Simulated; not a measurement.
# SiWO4: a trial structure relaxed

Where does this trial cell of SiWO4 go when cell and atoms are let free?

Computed with an electronic-structure code (DFT PBE, scalar-relativistic, plane waves, PAW, unless a step's input says otherwise).

1 further run of the same task is left out (set aside as unsound or not needed).

### Step 1. The structure to begin with

It takes space group R-3m (No. 166, trigonal). The conventional cell has a = 3.415 Å, b = 3.415 Å, c = 16.731 Å, α = 90.00°, β = 90.00°, γ = 120.00°. Around Si (site symmetry -3m) lie 8 O at 2.09 Å. Around W (site symmetry -3m) lie 8 O at 2.09 Å. Around O (site symmetry 3m) lie 3 W at 2.09 Å and 1 Si at 2.09 Å. O (site symmetry 3m) has 3 Si at 2.09 Å and 1 W at 2.09 Å in its first shell of neighbours.

Structure file:

```
Si W O
1.0
     1.70758    0.98587    5.57693
    -1.70758    0.98587    5.57693
     0.00000   -1.97174    5.57693
Si W O
1 1 4
Direct
  0.50000 0.50000 0.50000
  0.00000 0.00000 0.00000
  0.62500 0.62500 0.62500
  0.12500 0.12500 0.12500
  0.87500 0.87500 0.87500
  0.37500 0.37500 0.37500
```

A structure generator made this guess: ordered mixture on the cation sites of fluorite (R-3m, No. 166). Its size is a rough estimate.

### Step 2. Probe: one point on a coarse mesh

Input file input.yaml:

```yaml
crystal:
  lattice:
    - [1.70757822, 0.98587074, 5.5769271]
    - [-1.70757822, 0.98587074, 5.5769271]
    - [0.0, -1.97174148, 5.5769271]
  atoms:
    - { symbol: Si, position: [0.5, 0.5, 0.5] }
    - { symbol: W, position: [0.0, 0.0, 0.0] }
    - { symbol: O, position: [0.625, 0.625, 0.625] }
    - { symbol: O, position: [0.125, 0.125, 0.125] }
    - { symbol: O, position: [0.875, 0.875, 0.875] }
    - { symbol: O, position: [0.375, 0.375, 0.375] }
basis:
  ecutwfc: 420
kpoints:
  mp_grid: { grid: [6, 6, 6] }
hamiltonian:
  xc: pbe
scf:
  occupations: { method: gaussian, width: 0.1 }
  lower_state_search: "off"
output:
  forces: true
  stress: true
  eigenvalues: true
```

On the command line:

```bash
> dft run input.yaml --threads 1 --pin off --max-ram 2560MiB --backend cpu --events-out ev --progress --plain --runs-dir out
```

What it wrote, cut to the lines that bear on the results:

```text
[...]
SCF converged after 7 iterations
Free energy (F): -13289.323699 eV
[...]
E sigma→0 (E₀):  -13289.314261 eV
Entropy (-TS):   -0.018876 eV (-3.146 meV/atom)
Fermi energy:    14.168599 eV
[...]
--- Forces (eV/Å), atoms counted from 1 ---
  atom   1  Si     0.00000000     0.00000000     0.00000000
  atom   2  W     -0.00000000     0.00000000    -0.00000000
  atom   3  O      0.00000000    -0.00000000    -0.82072505
  atom   4  O      0.00000000     0.00000000    -0.25747385
  atom   5  O      0.00000000    -0.00000000     0.25747385
  atom   6  O      0.00000000     0.00000000     0.82072505
[...]
--- Stress (GPa, compression-positive) ---
        1.140828       0.000000       0.000000
        0.000000       1.140828      -0.000000
        0.000000      -0.000000      -9.163988
  P = ⅓ Tr σ = -2.2941 GPa (-22.941 kbar)
--- Band table (eV; the first three rows and the last of 32) ---
  k-point 0: bands = ["-61.6110", "-25.8112", "-25.8112", "-25.7630", "-8.2804", "-6.3455", "-5.6999", "-3.7691", "5.3332", "5.3332", "6.2411", "6.7914", "8.0017", "8.4205", "8.4205", "8.7482", "8.7482", "10.8171", "10.8171", "11.1252", "13.9489", "13.9489", "14.5503", "18.7945", [...]
[...]
```

Run time: 7.8 s. Hardware: 1 thread of Intel Xeon at 2.50GHz (Skylake/Cascade Lake), shared host; peak memory 0.37 GiB.

Read-out: pressure -2.3 GPa, largest force 0.82 eV/Å, gap on this mesh none (metal). A guess like this is first relaxed loosely on the coarse mesh.

### Step 3. Coarse relaxation

Changes to input.yaml since step 2:

```diff
@@ -25 +25,9 @@
   eigenvalues: true
+  populations: true
+magnetization:
+  spin_polarized: true
+relax:
+  adjacent_minimum: "off"
+  f_tol: 0.04
+  max_steps: 70
+  cell: { stress_tol: 0.4 }
```

On the command line:

```bash
> dft run input.yaml --threads 1 --pin off --max-ram 2560MiB --backend cpu --events-out ev --progress --plain --runs-dir out
```

What it wrote:

```text
Warning: RAYON_NUM_THREADS=1 ignored (pool sized by the plan → 1); use --threads N
basis.fft_grid_basis auto: the FFT boxes are laid along the combinations [[1, 0, -1], [0, 1, -1], [0, 0, 1]] of the cell's own vectors, 3.415, 3.415 and 5.915 Å long. The dense box has 24×24×40 points. Along the cell's own vectors, as sized, it would have 40×40×40, 2.78 times as many. Of the 12 symmetry operations that the crystal satisfies within crystal.symmetry.tolerance (time reversal apart; of a slab, those that keep its plane) the dense box along the cell's own vectors carries 12, and the one as laid loses 8 of those. basis.fft_grid_basis: typed keeps the cell's own vectors: state it where this run's energies or levels are differenced outside the engine with another run's, or held beside a run that keeps those vectors.
band count auto-derived: 29 (N_el = 42.0; filled up to band 21; 27 by the electrons, moments and atoms)
Engine: dft, x86_64-unknown-linux-gnu
Pseudopotentials: kind: paw
Pseudopotential: Si, paw, valence charge 4, recommended cutoff 420 eV (normal), Si.paw
Pseudopotential: W, paw, valence charge 14, recommended cutoff 420 eV (normal), W.paw
Pseudopotential: O, paw, valence charge 6, recommended cutoff 420 eV (normal), O.paw
Functional definition: PBE
  parameter kappa = 0.804
  parameter beta = 0.06672455060314922
  exchange = pbe_x(kappa = kappa, mu = beta*pi^2/3)
  correlation = pbe_c(beta = beta)
Crystal: 6 atoms, lattice volume = 56.331 Å³
Basis set: ecut = 420 eV, 1105 PW (Γ), FFT grids on a1−a3, a2−a3, a3, exchange–correlation on 48×48×80 points (8 copies of the dense FFT grid, shifted against one another)
Bands: 29, of which v1, the nominal top of the filled ones, is band 21 counted from 1 (20 counted from 0)
Symmetry: 12 space group operations
Space group: R-3m (ITA 166), of the structure as read, at distance tolerance 3.8e-5 Å
k-points: 32 of 216
Non-local potential: Si, projectors of the file, l = 0: 2, l = 1: 2, l = 2: 2
Non-local potential: W, projectors of the file, l = 0: 3, l = 1: 2, l = 2: 2, l = 3: 1
Non-local potential: O, projectors of the file, l = 0: 2, l = 1: 2, l = 2: 1
PAW form: soft (Blöchl's): semilocal exchange-correlation on the pseudo side does not see the compensation charge
PAW one-centre angular grid: Si, 110 points (default); XC on 64 Gauss nodes
PAW one-centre angular grid: W, 590 points (default); XC on 64 Gauss nodes
PAW one-centre angular grid: O, 110 points (default); XC on 64 Gauss nodes
Initial density: superposition of atomic densities (chi_scale 0.1, normalization cell, long waves kept (reshape's long-wave potential 0.05 eV rms))
Initial wavefunctions: pseudopotential atomic-orbital guess
Functional: x = pbe(κ = 0.804, μ = 0.2195149727645171), c = pbe(β = 0.06672455060314922)
SCF iter   1: F=—  HF=-13290.707858 eV  |F-HF|=—  |Δ(HF+E_count)|=         —  Δρ=5.06e-2 (↑5.06e-2 ↓5.06e-2)  dr2=5.66e0  dr2_m=0.00e0  M=0.000 μB ∫|m|=0.000 μB  β_m=0.30  ethr=3.10e-3  ⟨swp⟩=5.3  Hψ=4270  notcnv=0  defer=24
preconditioner: auto → Kerker (q_TF=auto, 2.598 Å⁻¹)  [metal: Δε(μ)=0.020 eV  Ē_g=14.027 eV  σ=0.100 eV  W_gap=0.11  n_scr=16 (ndim 8)  ℏωp=28.8 eV  f_vac=0.000  D(μ)=3.13/eV (n_scr^D=28)]
spin=Collinear: Kerker preconditioning applied to the charge; magnetization (m = ρ↑ − ρ↓) channel mixes plain (no charge-response kernel on spin).
SCF iter   2: F=—  HF=-13289.688338 eV  |F-HF|=—  |Δ(HF+E_count)|=    1.02e0  Δρ=2.75e-2 (↑2.75e-2 ↓2.75e-2)  dr2=1.76e0  dr2_m=0.00e0  M=0.000 μB ∫|m|=0.000 μB  β_m=0.45  ethr=3.10e-3  ⟨swp⟩=2.3  Hψ=1696  notcnv=0  defer=89
SCF iter   3: F=—  HF=-13288.729625 eV  |F-HF|=—  |Δ(HF+E_count)|=   9.59e-1  Δρ=4.74e-2 (↑4.74e-2 ↓3.70e-2)  dr2=6.61e-1  dr2_m=8.24e-1  M=2.026 μB ∫|m|=2.026 μB  ethr=3.10e-3  ⟨swp⟩=2.1  Hψ=1398  notcnv=0  defer=89
Mixer restart at iter 3: flushing history
SCF iter   4: F=—  HF=-13289.524037 eV  |F-HF|=—  |Δ(HF+E_count)|=         —  Δρ=1.63e-2 (↑1.63e-2 ↓1.44e-2)  dr2=6.63e-1  dr2_m=1.26e-2  M=1.860 μB ∫|m|=1.872 μB  β_m=0.45  ethr=1.57e-3  ⟨swp⟩=3.6  Hψ=4468  notcnv=0  defer=132
SCF iter   5: F=—  HF=-13289.458600 eV  |F-HF|=—  |Δ(HF+E_count)|=   6.54e-2  Δρ=9.85e-3 (↑9.59e-3 ↓9.85e-3)  dr2=2.84e-1  dr2_m=5.18e-3  M=1.825 μB ∫|m|=1.841 μB  β_m=0.72  ethr=1.57e-3  ⟨swp⟩=2.0  Hψ=2348  notcnv=0  defer=181
SCF iter   6: F=—  HF=-13289.424060 eV  |F-HF|=—  |Δ(HF+E_count)|=   3.45e-2  Δρ=3.38e-3 (↑3.38e-3 ↓2.87e-3)  dr2=1.63e-2  dr2_m=4.88e-4  M=1.760 μB ∫|m|=1.786 μB  β_m=0.74  ethr=6.77e-4  ⟨swp⟩=2.5  Hψ=2725  notcnv=0  defer=185
SCF iter   7: F=—  HF=-13289.426671 eV  |F-HF|=—  |Δ(HF+E_count)|=   2.61e-3  Δρ=1.63e-3 (↑1.63e-3 ↓1.26e-3)  dr2=4.52e-3  dr2_m=2.62e-4  M=1.733 μB ∫|m|=1.761 μB  β_m=0.83  ethr=3.87e-5  ⟨swp⟩=2.2  Hψ=3008  notcnv=0  defer=180
SCF iter   8: F=—  HF=-13289.428807 eV  |F-HF|=—  |Δ(HF+E_count)|=   2.14e-3  Δρ=5.06e-4 (↑4.35e-4 ↓5.06e-4)  dr2=4.74e-4  dr2_m=1.56e-5  M=1.718 μB ∫|m|=1.745 μB  β_m=0.92  ethr=1.08e-5  ⟨swp⟩=2.1  Hψ=2522  notcnv=0  defer=179
SCF iter   9: F=—  HF=-13289.429304 eV  |F-HF|=—  |Δ(HF+E_count)|=   4.97e-4  Δρ=2.98e-4 (↑2.75e-4 ↓2.98e-4)  dr2=1.46e-4  dr2_m=1.51e-6  M=1.710 μB ∫|m|=1.737 μB  β_m=0.80  ethr=1.13e-6  ⟨swp⟩=2.0  Hψ=2741  notcnv=0  defer=179
SCF iter  10: F=—  HF=-13289.429311 eV  |F-HF|=—  |Δ(HF+E_count)|=   7.13e-6  Δρ=6.95e-5 (↑6.89e-5 ↓6.95e-5)  dr2=1.05e-5  dr2_m=7.02e-7  M=1.707 μB ∫|m|=1.734 μB  β_m=0.88  ethr=3.48e-7  ⟨swp⟩=2.0  Hψ=2522  notcnv=0  defer=179
SCF iter  11: F=—  HF=-13289.429562 eV  |F-HF|=—  |Δ(HF+E_count)|=   2.51e-4  Δρ=2.20e-5 (↑2.20e-5 ↓1.78e-5)  dr2=1.11e-6  dr2_m=2.57e-8  M=1.706 μB ∫|m|=1.733 μB  β_m=0.94  ethr=2.50e-8  ⟨swp⟩=2.0  Hψ=2937  notcnv=0  defer=179
iter 12 did not close the SCF: its close was put off until two iterations running show no level that it waits for move by more than its bar (scf_convergence_deferred on its scf_iter line)
SCF iter  12: F=-13289.429562 eV  HF=-13289.429562 eV  |F-HF|=7.77e-10  |Δ(HF+E_count)|=   3.88e-8  Δρ=4.22e-6 (↑4.22e-6 ↓3.57e-6)  dr2=5.34e-8  dr2_m=9.51e-10  M=1.706 μB ∫|m|=1.733 μB  β_m=0.97  ethr=2.38e-10  ⟨swp⟩=8.8  Hψ=9620  notcnv=0
iter 13 did not close the SCF: its close was put off until two iterations running show no level that it waits for move by more than its bar (scf_convergence_deferred on its scf_iter line)
SCF iter  13: F=-13289.429562 eV  HF=-13289.429562 eV  |F-HF|=1.02e-9  |Δ(HF+E_count)|=   1.89e-8  Δρ=1.33e-6 (↑1.31e-6 ↓1.33e-6)  dr2=6.54e-9  dr2_m=1.73e-10  M=1.706 μB ∫|m|=1.733 μB  β_m=0.99  ethr=1.27e-10  ⟨swp⟩=2.0  Hψ=5885  notcnv=0
SCF iter  14: F=-13289.429562 eV  HF=-13289.429562 eV  |F-HF|=2.89e-10  |Δ(HF+E_count)|=   1.73e-9  Δρ=6.44e-7 (↑6.44e-7 ↓5.32e-7)  dr2=2.49e-10  dr2_m=1.19e-10  M=1.706 μB ∫|m|=1.733 μB  ethr=1.56e-11  ⟨swp⟩=1.5  Hψ=4758  notcnv=0
SCF 1 converged in 14 iterations: F = -13289.429562 eV  dr2 = 2.49e-10
relax step   1: F+E_penalty+E_count = -13289.42956208 eV  Δ(F+E_penalty+E_count) = +0.000e0 eV  max|allowed force component| = 8.110e-1 eV/Å  Δτ_max = 0.0000 Å  P = -1.194 GPa  Ω = 56.331 Å³  (14 SCF iters, dr2 threshold 1.00e-7 eV, accepted)
[... from here on, the SCF cycles and remarks between the steps are left out ...]
relax step   2: F+E_penalty+E_count = -13289.50785007 eV  Δ(F+E_penalty+E_count) = -7.829e-2 eV  max|allowed force component| = 7.287e-1 eV/Å  Δτ_max = 0.0306 Å  P = -2.321 GPa  Ω = 56.139 Å³  energy of the carried Pulay correction = +9.910e-4 eV  (6 SCF iters, dr2 threshold 6.00e-7 eV, accepted)
relax step   3: F+E_penalty+E_count = -13289.54051889 eV  Δ(F+E_penalty+E_count) = -3.267e-2 eV  max|allowed force component| = 1.087e0 eV/Å  Δτ_max = 0.1348 Å  P = +9.633 GPa  Ω = 53.070 Å³  energy of the carried Pulay correction = +1.732e-2 eV  (10 SCF iters, dr2 threshold 6.00e-7 eV, accepted)
relax step   4: F+E_penalty+E_count = -13289.63549491 eV  Δ(F+E_penalty+E_count) = -9.498e-2 eV  max|allowed force component| = 1.253e-1 eV/Å  Δτ_max = 0.0721 Å  P = -2.286 GPa  Ω = 55.472 Å³  energy of the carried Pulay correction = +4.464e-3 eV  (9 SCF iters, dr2 threshold 6.00e-7 eV, accepted)
relax step   5: F+E_penalty+E_count = -13289.64641438 eV  Δ(F+E_penalty+E_count) = -1.092e-2 eV  max|allowed force component| = 4.755e-2 eV/Å  Δτ_max = 0.0107 Å  P = -0.145 GPa  Ω = 54.987 Å³  energy of the carried Pulay correction = +7.017e-3 eV  (6 SCF iters, dr2 threshold 6.00e-7 eV, accepted)
relax step   6: F+E_penalty+E_count = -13289.64736627 eV  Δ(F+E_penalty+E_count) = -9.519e-4 eV  max|allowed force component| = 1.016e-2 eV/Å  Δτ_max = 0.0044 Å  P = -0.003 GPa  Ω = 54.943 Å³  energy of the carried Pulay correction = +7.244e-3 eV  (5 SCF iters, dr2 threshold 6.00e-7 eV, accepted)
relax step   7: F+E_penalty+E_count = -13289.64513179 eV  Δ(F+E_penalty+E_count) = +2.234e-3 eV  max|allowed force component| = 1.003e-2 eV/Å  Δτ_max = 0.0000 Å  P = -0.100 GPa  Ω = 54.943 Å³  stress off target by 4.86e-1 GPa  SCF on the basis re-selected at this cell (its energy is not comparable with the rows above)  (6 SCF iters)
relax step   8: F+E_penalty+E_count = -13289.64549608 eV  Δ(F+E_penalty+E_count) = -3.643e-4 eV  max|allowed force component| = 2.329e-3 eV/Å  Δτ_max = 0.0025 Å  P = +0.007 GPa  Ω = 54.923 Å³  energy of the carried Pulay correction = +1.220e-4 eV  (5 SCF iters, dr2 threshold 5.91e-7 eV, accepted)
relax step   9: F+E_penalty+E_count = -13289.64545745 eV  Δ(F+E_penalty+E_count) = +3.863e-5 eV  max|allowed force component| = 2.321e-3 eV/Å  Δτ_max = 0.0000 Å  P = +0.005 GPa  Ω = 54.923 Å³  stress off target by 2.83e-2 GPa  SCF on the basis re-selected at this cell (its energy is not comparable with the rows above)  (4 SCF iters)
basis re-selected at this cell: Δ(F+E_penalty+E_count) = +3.863e-5 eV, ΔP = -0.002 GPa vs the last step (what re-selecting the basis moved, of the pressure what is left beyond the Pulay correction that the steps carried, after the strain that the cell walked since its last selection, with what the two solves' SCF thresholds leave and, on support functions, any second-order correction that the steps lacked; it is no measure of the basis error at this ecutwfc). This SCF's stress stands 2.83e-2 GPa from its target on what of the cell is left free (relax.cell.stress_tol is 4.00e-1 GPa) and its largest allowed force component is 2.32e-3 eV/Å (relax.f_tol is 4.00e-2 eV/Å): within both
SCF converged after 4 iterations
Magnetization: 1.9066 μB (21.9533 up, 20.0467 down)
Absolute magnetization: 1.9441 μB (∫|ρ↑−ρ↓|, with the PAW one-centre terms)
Spin contamination: 0.0074 ħ² per cell (⟨S²⟩ above its minimum at these occupations)
Per-site moments (μB) at R_I (Å): [(0.04008217803019041, 0.7779626360785801), (0.9120406442410968, 0.8567687033857376), (0.013924009480294246, 0.7779626360785801), (0.02252087982720371, 0.8567687033857384), (0.022520879827203508, 0.8567687033857376), (0.013924009480294063, 0.7779626360785801)]
Free energy (F): -13289.645457 eV
Harris-Foulkes:  -13289.645457 eV  (|F-HF|=2.62e-8)
Internal energy: -13289.641099 eV  (E = F + TS)
E sigma→0 (E₀):  -13289.643278 eV
Entropy (-TS):   -0.004358 eV (-0.726 meV/atom)
Fermi energy:    14.488423 eV
--- Per-component energies (eV) ---
  E_band       = -84.198866
  E_kinetic    = 1201.843347
  E_local      = -2055.740416  (includes V_loc(G=0)·N_el)
  E_nonlocal   = 213.540781
  E_hartree    = 745.537431
  E_xc         = -618.382655
  E_vxc        = -664.314955  (∫ρ·V_xc dr)
  E_paw        = -9707.477192  (= ΣΔE_a)
  E_vpaw       = -270.612903  (= ΣTr[D̂ρ^β])
  E_aug_tail   = 0.009806  (compensation charges beyond the density's cutoff)
  E_ewald      = -3068.972201
  E_smearing   = -0.004358  (= −TS)
  E_closure    = 0.000000  (closes the sum)
  Σ components = -13289.645457   (vs F -13289.645457, Δ=0.00e0)
--- Forces (eV/Å), atoms counted from 1 ---
  atom   1  Si    -0.00000000     0.00000000     0.00000000
  atom   2  W      0.00000000     0.00000000     0.00000000
  atom   3  O     -0.00000000     0.00000000     0.00232061
  atom   4  O      0.00000000    -0.00000000    -0.00098792
  atom   5  O     -0.00000000     0.00000000     0.00098792
  atom   6  O      0.00000000    -0.00000000    -0.00232061
  max |Σ_I F_I| component: 3.47e-18 eV/Å
--- Stress (GPa, compression-positive) ---
        0.021597       0.000000      -0.000000
        0.000000       0.021597       0.000000
       -0.000000       0.000000      -0.028347
  P = ⅓ Tr σ = 0.0049 GPa (0.049 kbar)
--- Band table (eV; the first three rows and the last of 64) ---
  k-point 0 ↑: bands = ["-61.1991", "-25.5384", "-25.5286", "-25.5286", "-8.1742", "-5.7773", "-5.7063", "-2.9712", "5.8744", "5.8744", "6.0652", "7.3919", "7.8552", "8.5626", "8.5626", "8.7135", "8.7135", "11.3709", "11.3709", "11.3983", "13.7840", "13.7840", "15.7170", "19.0949", "19.1662", "19.1662", "20.3184", "20.3184", "20.9998"]
[... 3 lines left out ...]
--- Relaxed structure (7 steps of the walk, 7 accepted, 2 SCFs on fresh bases) ---
  F+E_penalty+E_count = -13289.64545745 eV   max|allowed force component| = 2.321e-3 eV/Å   (the final SCF, on the basis selected at the relaxed cell)
  cell:  # Å, volume = 54.9232 Å³
    - [1.7339533982098752, 1.0010984612187377, 5.273395229294963]
    - [-1.7339533982098752, 1.0010984612187377, 5.273395229294963]
    - [3.651752806607523e-34, -2.002196922437475, 5.273395229294963]
  atoms:
    - { symbol: Si, position: [0.5, 0.5, 0.5] }
    - { symbol: W, position: [4.0609780813060394e-19, 4.0609780813060384e-19, 4.06097808130604e-19] }
    - { symbol: O, position: [0.6192128881458985, 0.6192128881458985, 0.6192128881458984] }
    - { symbol: O, position: [0.1312889165454904, 0.1312889165454904, 0.13128891654549038] }
    - { symbol: O, position: [0.8687110834545098, 0.8687110834545098, 0.8687110834545096] }
    - { symbol: O, position: [0.3807871118541017, 0.3807871118541017, 0.38078711185410163] }
--- Löwdin populations: 6 sites ---
  site symbol       q [e]    m [muB]
     0     Si      2.5622     0.0922
     1      W     12.5301     1.7368
     2      O      6.6520     0.0113
     3      O      6.6629     0.0180
     4      O      6.6629     0.0180
     5      O      6.6520     0.0113
  spilling = 0.006618 (of n_electrons = 42.000000)
```

It took 2.4 min on 1 thread of Intel Xeon at 2.50GHz (Skylake/Cascade Lake), shared host; peak memory 0.43 GiB.

The steps of the relaxation:

```csv
step,E - E(step 1) (eV/cell),largest force component (eV/Å),pressure (GPa),volume (Å³)
1,0.0000,0.8110,-1.19,56.33
2,-0.0783,0.7287,-2.32,56.14
3,-0.1110,1.0869,9.63,53.07
4,-0.2059,0.1253,-2.29,55.47
5,-0.2169,0.0476,-0.14,54.99
6,-0.2178,0.0102,0.00,54.94
7,-0.2156,0.0100,-0.10,54.94
8,-0.2159,0.0023,0.01,54.92
9,-0.2159,0.0023,0.00,54.92
```

Step 1 is the start. Steps 7, 9 each repeat the geometry before them on a plane-wave basis chosen anew, so the energy can jump there without any move.

Lengths and angles in the start's conventional setting:

|  | before | after | change |
| --- | --- | --- | --- |
| a (Å) | 3.415 | 3.468 | +1.5 % |
| b (Å) | 3.415 | 3.468 | +1.5 % |
| c (Å) | 16.731 | 15.820 | -5.4 % |
| volume (Å³/atom) | 9.39 | 9.15 | -2.5 % |
| shortest distance (Å) | 2.091 | 1.886 | -9.8 % |
| space group (0.01 Å) | R-3m | R-3m | same |

The run keeps the 12 symmetry operations of the start, so it could not have lowered the symmetry.

Per atom:

| atom | moment in the atom's sphere (μB) | Löwdin electrons |
| --- | --- | --- |
| Si1 | 0.04 | 2.56 |
| W2 | 0.91 | 12.53 |
| O3 | 0.01 | 6.65 |
| O4 | 0.02 | 6.66 |
| O5 | 0.02 | 6.66 |
| O6 | 0.01 | 6.65 |

The Löwdin counts miss 0.28 of the 42 electrons, which the atomic orbitals do not span, so they are no charges.

[end of part 1 of 2]
